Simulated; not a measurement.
# Ge3Cl2: one candidate structure, part 2 of 2

Aim: relax Ge3Cl2 from this start, Mg3P2 type (Pn-3m, No. 224), and see where it ends.

DFT PBE, scalar-relativistic, plane waves, PAW. Earlier steps stand in the parts before.

**4. The relaxation**

input.yaml reads:

```yaml
crystal:
  lattice:
    - [6.568132727, 0.0, 0.0]
    - [0.0, 6.568132727, 0.0]
    - [0.0, 0.0, 6.568132727]
  atoms:
    - { symbol: Ge, position: [0.0, 0.5, 0.5] }
    - { symbol: Ge, position: [0.0, 0.5, 0.0] }
    - { symbol: Ge, position: [0.5, 0.0, 0.5] }
    - { symbol: Ge, position: [0.0, 0.0, 0.5] }
    - { symbol: Ge, position: [0.5, 0.0, 0.0] }
    - { symbol: Ge, position: [0.5, 0.5, 0.0] }
    - { symbol: Cl, position: [0.25, 0.25, 0.25] }
    - { symbol: Cl, position: [0.25, 0.75, 0.75] }
    - { symbol: Cl, position: [0.75, 0.75, 0.25] }
    - { symbol: Cl, position: [0.75, 0.25, 0.75] }
basis:
  ecutwfc: 420
kpoints:
  mp_grid: { grid: [6, 6, 6] }
hamiltonian:
  xc: pbe
scf:
  occupations: { method: gaussian, width: 0.1 }
output:
  forces: true
  stress: true
  eigenvalues: true
relax:
  adjacent_minimum: "off"
  f_tol: 0.01
  max_steps: 80
  cell: { stress_tol: 0.05 }
```

Launch:

```sh
dft run input.yaml --threads 1 --pin off --max-ram 2560MiB --backend cpu --events-out ev --progress --plain --runs-dir out
```

Standard output, cut to the lines that bear on the results:

```text
Warning: RAYON_NUM_THREADS=1 ignored (pool sized by the plan → 1); use --threads N
[...]
Pseudopotentials: kind: paw
Pseudopotential: Ge, paw, valence charge 14, recommended cutoff 420 eV (normal), Ge.paw
Pseudopotential: Cl, paw, valence charge 7, recommended cutoff 420 eV (normal), Cl.paw
Functional definition: PBE
[...]
Crystal: 10 atoms, lattice volume = 283.352 Å³
Basis set: ecut = 420 eV, 5497 PW (Γ), exchange–correlation on 90×90×90 points (8 copies of the dense FFT grid, shifted against one another)
Bands: 68, of which v1, the nominal top of the filled ones, is band 56 counted from 1 (55 counted from 0)
Symmetry: 48 space group operations
Space group: Pn-3m (ITA 224), of the structure as read, at distance tolerance 6.6e-5 Å
k-points: 20 of 216
[...]
SCF iter   1: F=—  HF=-30082.784592 eV  |F-HF|=—  |Δ(HF+E_count)|=         —  Δρ=3.53e-3  dr2=4.71e-2  ethr=1.77e-3  ⟨swp⟩=6.8  Hψ=4748  notcnv=0
[...]
  F+E_penalty+E_count = -30082.77388850 eV   max|allowed force component| = 8.026e-17 eV/Å   (the final SCF, on the basis selected at the relaxed cell)
  cell:  # Å, volume = 287.5809 Å³
    - [6.600649387747375, -1.4444474582904269e-34, 1.2839532962581572e-34]
    - [-1.4444474582904269e-34, 6.600649387747375, -3.209883240645393e-35]
    - [0.0, -3.209883240645393e-35, 6.600649387747375]
  atoms:
    - { symbol: Ge, position: [-7.269495789621278e-35, 0.5, 0.5] }
    - { symbol: Ge, position: [7.330583989534061e-36, 0.5, -1.577297321748079e-34] }
    - { symbol: Ge, position: [0.5, -1.896788607291938e-35, 0.5] }
    - { symbol: Ge, position: [1.5882931977323798e-35, 1.8295915873878766e-35, 0.5] }
    - { symbol: Ge, position: [0.5, -4.8870559930226805e-37, 1.8925124332980431e-34] }
    - { symbol: Ge, position: [0.5, 0.5, -1.3439403980812421e-36] }
    - { symbol: Cl, position: [0.25, 0.25, 0.25] }
    - { symbol: Cl, position: [0.25, 0.75, 0.75] }
    - { symbol: Cl, position: [0.75, 0.75, 0.25] }
    - { symbol: Cl, position: [0.75, 0.25, 0.75] }
```

It took 47 s on 1 thread of Intel Xeon 6975P-C (Granite Rapids), shared host; peak memory 0.72 GiB.

Relaxation path:

| step | E - E(step 1) (eV/cell) | largest force component (eV/Å) | pressure (GPa) | volume (Å³) |
| --- | --- | --- | --- | --- |
| 1 | 0.0000 | 0.0000 | 0.44 | 283.35 |
| 2 | -0.0056 | 0.0000 | 0.02 | 287.58 |
| 3 | -0.0059 | 0.0000 | 0.02 | 287.58 |

Step 1 is the start. Step 3 repeats the geometry before it on a plane-wave basis chosen anew for that cell, so its energy need not be comparable with the rows above.

|  | before | after | change |
| --- | --- | --- | --- |
| a (Å) | 6.568 | 6.601 | +0.5 % |
| b (Å) | 6.568 | 6.601 | +0.5 % |
| c (Å) | 6.568 | 6.601 | +0.5 % |
| volume (Å³/atom) | 28.34 | 28.76 | +1.5 % |
| shortest distance (Å) | 2.844 | 2.858 | +0.5 % |
| space group (0.01 Å) | Pn-3m | Pn-3m | same |

Forces and stress were held to the start's 48 operations: a distortion of lower symmetry was not tested.

**5. Results**

What follows sums up all 2 parts. Changes of volume or cell count from the first structure of part 1.

Formation energies count from the elements, computed with the same settings in runs not shown here.

```
                          quantity                                                                      value
                              cell  a = 6.601 Å, b = 6.601 Å, c = 6.601 Å, α = 90.00°, β = 90.00°, γ = 90.00°
                       space group                                                            Pn-3m (No. 224)
                            volume                                                              28.76 Å³/atom
                   gap on the mesh                                                               none (metal)
formation energy from the elements                                                             +0.492 eV/atom
```

The space group stayed Pn-3m, and from the first guess the volume went from 24.10 to 28.76 Å³/atom. The formation energy of +0.49 eV/atom is positive, so the elements lie lower than this structure; another structure of the compound can lie lower.
